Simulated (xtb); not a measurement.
# [CuH2S2]− ([Cu(SH)2]-): GFN0-xTB

Aim: a geometry optimisation of [CuH2S2]− ([Cu(SH)2]-). 

The results are computed with xtb 6.7.1 later snapshot.

3 further runs of the same task are left out: 3 set aside as unsound or not needed.

## (1) The structure to begin with

[CuH2S2]−: 5 atoms, total charge -1, spin state singlet. SMILES: `[SH][Cu-][SH]`. All atoms were displaced at random from a relaxed shape. The run starts from this shape.

Bond lengths: Cu1–S2 2.254 Å, Cu1–S4 2.140 Å, S2–H3 1.181 Å, S4–H5 1.311 Å. Angles: S2–Cu1–S4 175.9°, Cu1–S2–H3 90.5°, Cu1–S4–H5 91.6°.

## (2) A geometry optimisation at GFN0-xTB

Contents of .CHRG:

```
-1
```

Contents of .UHF:

```
0
```

Contents of struc.xyz:

```xyz
5

Cu    -0.042750    -0.036170    -0.065260
S      0.007540     0.077870     2.185230
H      1.109570     0.501090     2.149500
S      0.042970    -0.067670    -2.202840
H     -1.199420    -0.478910    -2.282230
```

Started as:

```console
$ xtb --opt crude --gfn0 -- struc.xyz > xtb.out 2> xtb.err
```

The log of the run:

```text
* xtb version 6.7.1
   ID    Z sym.   atoms
    1   29 Cu     1
    2   16 S      2, 4
    3    1 H      3, 5

           -------------------------------------------------
          |                Calculation Setup                |
           -------------------------------------------------

          program call               : xtb --opt crude --gfn0 -- struc.xyz
          coordinate file            : struc.xyz
          omp threads                :                     1

########################################################################
[WARNING] Please study the warnings concerning your input carefully
-1- prog_main_parseArguments: The use of '--gfn0' is discouraged, please use '--gfn 0' next time
########################################################################

           -------------------------------------------------
          |                 G F N 0 - x T B                 |
           -------------------------------------------------

      * Hamiltonian:
        H0-scaling (s, p, d)           2.000000    2.486800    2.270000
        zeta-weighting                 1.000000
      * Dispersion:
        s8                             2.850000
        a1                             0.800000
        a2                             4.600000
        s9                             0.000000
      * Repulsion:
        kExp                           1.500000
        rExp                           1.000000
      * Coulomb:
        alpha                          0.000000
        third order                    atomic
        anisotropic                    false
      * Polar bond correction:
        rad-shift                      0.053700
        strength                      -0.012900
        en-exp                         3.484700
        en-scale                       0.509700

          ...................................................
          :                      SETUP                      :
          :.................................................:
          :  # basis functions                  34          :
          :  # atomic orbitals                  31          :
          :  # shells                           13          :
          :  # electrons                        26          :
          :  electronic temp.          300.0000000     K    :
          :  accuracy                    1.0000000          :
          :  -> integral cutoff          0.2500000E+02      :
          :  -> integral neglect         0.1000000E-07      :
          ...................................................
  Checking positiv definite overlap ...  done.

         #    Occupation            Energy/Eh            Energy/eV
      -------------------------------------------------------------
         1        2.0000           -0.7538970             -20.5146
       ...           ...                  ...                  ...
         7        2.0000           -0.4321351             -11.7590
         8        2.0000           -0.4184945             -11.3878
         9        2.0000           -0.4167630             -11.3407
[... 8 lines of this table left out ...]
        18                         -0.0947971              -2.5796
       ...                                ...                  ...
        31                          1.4865844              40.4520
      -------------------------------------------------------------
                  HL-Gap            0.2123934 Eh            5.7795 eV
             Fermi-level            0.0000000 Eh            0.0000 eV

 EHT (total)                   0 d,  0 h,  0 min,  0.002 sec
 EHT setup                      ...        0 min,  0.000 sec (  2.264%)
 Coordination number            ...        0 min,  0.000 sec (  1.120%)
 EEQ model density              ...        0 min,  0.000 sec (  0.935%)
 D4 Dispersion                  ...        0 min,  0.000 sec (  4.479%)
 Integral evaluation            ...        0 min,  0.000 sec ( 24.521%)
 Cholesky factorization         ...        0 min,  0.000 sec (  1.741%)
 Zeroth order Hamiltonian       ...        0 min,  0.000 sec ( 16.456%)
 Gradient calculation           ...        0 min,  0.001 sec ( 41.255%)

         :::::::::::::::::::::::::::::::::::::::::::::::::::::
         ::                     SUMMARY                     ::
         :::::::::::::::::::::::::::::::::::::::::::::::::::::
         :: total energy             -13.729118619637 Eh    ::
         :: gradient norm              0.146484609730 Eh/a0 ::
         :: HOMO-LUMO gap              5.779518496873 eV    ::
         ::.................................................::
         :: H0 energy                -12.662497272223 Eh    ::
         :: repulsion energy           0.055666000737 Eh    ::
         :: electrostat energy        -1.121095334567 Eh    ::
         :: -> Gsolv                   0.000000000000 Eh    ::
         ::    -> Gsasa                0.000000000000 Eh    ::
         ::    -> Gshift               0.000000000000 Eh    ::
         :: dispersion energy         -0.001192013585 Eh    ::
         :: short-range corr.          0.000000000000 Eh    ::
         :: add. restraining           0.000000000000 Eh    ::
         :: total charge              -1.000000000000 e     ::
         :::::::::::::::::::::::::::::::::::::::::::::::::::::

[... 19 lines left out ...]
          :   energy convergence         0.5000000E-03 Eh   :
          :   grad. convergence          0.1000000E-01 Eh/α :
[... 20 lines left out ...]
 * total energy  :   -13.7291186 Eh     change        0.0000000E+00 Eh
[... 8 lines left out ...]
 * total energy  :   -13.7401432 Eh     change       -0.1102454E-01 Eh
[... 8 lines left out ...]
 * total energy  :   -13.7423300 Eh     change       -0.2186846E-02 Eh
[... 8 lines left out ...]
 * total energy  :   -13.7424829 Eh     change       -0.1528872E-03 Eh
[... 4 lines left out ...]
   *** GEOMETRY OPTIMIZATION CONVERGED AFTER 4 ITERATIONS ***
[... 2 lines left out ...]
 total energy gain   :        -0.0133643 Eh       -8.3862 kcal/mol
[... 15 lines left out ...]
 final structure:
[... 24 lines left out ...]
          |                Final Singlepoint                |
[... 16 lines left out ...]
         #    Occupation            Energy/Eh            Energy/eV
      -------------------------------------------------------------
         1        2.0000           -0.7506238             -20.4255
       ...           ...                  ...                  ...
         7        2.0000           -0.4320568             -11.7569
         8        2.0000           -0.4187461             -11.3947
         9        2.0000           -0.4167472             -11.3403
[... 8 lines of this table left out ...]
        18                         -0.0946637              -2.5759
       ...                                ...                  ...
        31                          1.0137737              27.5862
      -------------------------------------------------------------
                  HL-Gap            0.2110842 Eh            5.7439 eV
             Fermi-level            0.0000000 Eh            0.0000 eV

 EHT (total)                   0 d,  0 h,  0 min,  0.001 sec
 EHT setup                      ...        0 min,  0.000 sec (  1.624%)
 Coordination number            ...        0 min,  0.000 sec (  0.464%)
 EEQ model density              ...        0 min,  0.000 sec (  0.861%)
 D4 Dispersion                  ...        0 min,  0.000 sec (  2.619%)
 Integral evaluation            ...        0 min,  0.000 sec ( 28.730%)
 Cholesky factorization         ...        0 min,  0.000 sec (  0.682%)
 Zeroth order Hamiltonian       ...        0 min,  0.000 sec ( 13.016%)
 Gradient calculation           ...        0 min,  0.001 sec ( 47.462%)

         :::::::::::::::::::::::::::::::::::::::::::::::::::::
         ::                     SUMMARY                     ::
         :::::::::::::::::::::::::::::::::::::::::::::::::::::
         :: total energy             -13.742482893696 Eh    ::
         :: gradient norm              0.002483313608 Eh/a0 ::
         :: HOMO-LUMO gap              5.743892633339 eV    ::
         ::.................................................::
         :: H0 energy                -12.649840608578 Eh    ::
         :: repulsion energy           0.030494125200 Eh    ::
         :: electrostat energy        -1.121941052652 Eh    ::
         :: -> Gsolv                   0.000000000000 Eh    ::
         ::    -> Gsasa                0.000000000000 Eh    ::
         ::    -> Gshift               0.000000000000 Eh    ::
         :: dispersion energy         -0.001195357666 Eh    ::
         :: short-range corr.          0.000000000000 Eh    ::
         :: add. restraining           0.000000000000 Eh    ::
         :: total charge              -1.000000000000 e     ::
         :::::::::::::::::::::::::::::::::::::::::::::::::::::

           -------------------------------------------------
          |                Property Printout                |
           -------------------------------------------------

    * Orbital Energies and Occupations

         #    Occupation            Energy/Eh            Energy/eV
      -------------------------------------------------------------
         1        2.0000           -0.7506238             -20.4255
         2        2.0000           -0.7503414             -20.4178
         3        2.0000           -0.5208398             -14.1728
[... 20 lines of this table left out ...]
        24                          0.0002292               0.0062
       ...                                ...                  ...
        31                          1.0137737              27.5862
      -------------------------------------------------------------
                  HL-Gap            0.2110842 Eh            5.7439 eV
             Fermi-level            0.0000000 Eh            0.0000 eV

     #   Z          covCN         q      C6AA      α(0)
     1  29          1.732     0.178   167.493    28.876
     2  16          1.789    -0.519   161.619    21.435
     3   1          0.923    -0.070     4.611     3.358
     4  16          1.789    -0.521   161.678    21.439
     5   1          0.923    -0.068     4.572     3.344

 Mol. C6AA /au·bohr⁶  :       1797.963631
 Mol. C8AA /au·bohr⁸  :      94906.052791
 Mol. α(0) /au        :         78.452175

Wiberg/Mayer (AO) data.
largest (>0.10) Wiberg bond orders for each atom

 ---------------------------------------------------------------------------
     #   Z sym  total        # sym  WBO       # sym  WBO       # sym  WBO
 ---------------------------------------------------------------------------
     1  29      1.438 --     2      0.700     4      0.697
     2  16      1.674 --     3      0.954     1      0.700
     3   1      0.974 --     2      0.954
     4  16      1.670 --     5      0.953     1      0.697
     5   1      0.974 --     4      0.953
 ---------------------------------------------------------------------------

Topologies differ in total number of bonds
Writing topology from bond orders to xtbtopo.mol

 dipole moment from electron density (au)
     X       Y       Z
   0.0580   0.0993   0.1348  total (Debye):    0.450

           -------------------------------------------------
          |                Geometry Summary                 |
           -------------------------------------------------

      molecular mass/u    :      129.6914963
   center of mass at/Å    :        0.0071779      -0.0124226      -0.0532446
  moments of inertia/u·Å² :        0.3504537E+01   0.3167236E+03   0.3202182E+03
rotational constants/cm⁻¹ :        0.4810231E+01   0.5322506E-01   0.5264420E-01

 * 4 selected distances

     #   Z          #   Z                                           value/Å
     1  29          2  16                                         2.1834664
     2  16          3   1                                         1.3267841 (min)
     1  29          4  16                                         2.1852461 (max)
     4  16          5   1                                         1.3289927

 * 2 distinct bonds (by element types)

   Z      Z             #   av. dist./Å        max./Å        min./Å
   1 H   16 S           2     1.3278884     1.3289927     1.3267841
  16 S   29 Cu          2     2.1843563     2.1852461     2.1834664

optimized geometry written to: xtbopt.xyz

           -------------------------------------------------
          | TOTAL ENERGY              -13.742482893696 Eh   |
          | GRADIENT NORM               0.002483313608 Eh/α |
          | HOMO-LUMO GAP               5.743892633339 eV   |
           -------------------------------------------------

------------------------------------------------------------------------
------------------------------------------------------------------------
 total:
 * wall-time:     0 d,  0 h,  0 min,  0.017 sec
 *  cpu-time:     0 d,  0 h,  0 min,  0.017 sec
 * ratio c/w:     1.000 speedup
 SCF:
 * wall-time:     0 d,  0 h,  0 min,  0.002 sec
 *  cpu-time:     0 d,  0 h,  0 min,  0.002 sec
 * ratio c/w:     0.999 speedup
 ANC optimizer:
 * wall-time:     0 d,  0 h,  0 min,  0.008 sec
 *  cpu-time:     0 d,  0 h,  0 min,  0.008 sec
 * ratio c/w:     1.000 speedup
```

Standard error:

```text
normal termination of xtb
```

Wall time 0.03 s (1 thread of Arm Neoverse V1, shared host).

The path in brief:

```
step  energy from the first frame kept (eV)
   0                                 0.0000
   1                                -0.3000
   2                                -0.3595
   3                                -0.3637
```

After the run. Bond lengths: Cu1–S2 2.183 Å, Cu1–S4 2.185 Å, S2–H3 1.327 Å, S4–H5 1.329 Å. Angles: S2–Cu1–S4 177.0°, Cu1–S2–H3 95.5°, Cu1–S4–H5 96.0°.

## (3) Results

At GFN0-xTB:

```
                      quantity         value
       total energy at the end  -13.74248 Eh
                   HOMO energy     -10.61 eV
                   LUMO energy      -4.87 eV
                 HOMO–LUMO gap       5.74 eV
             dispersion energy  -3.14 kJ/mol
mean polarisability (D4 model)    78.5 bohr³
```

What this shows: At the final geometry: Bond lengths: Cu1–S2 2.183 Å, Cu1–S4 2.185 Å, S2–H3 1.327 Å, S4–H5 1.329 Å. Angles: S2–Cu1–S4 177.0°, Cu1–S2–H3 95.5°, Cu1–S4–H5 96.0°. The optimisation took 4 steps and changed the energy by -0.364 eV.
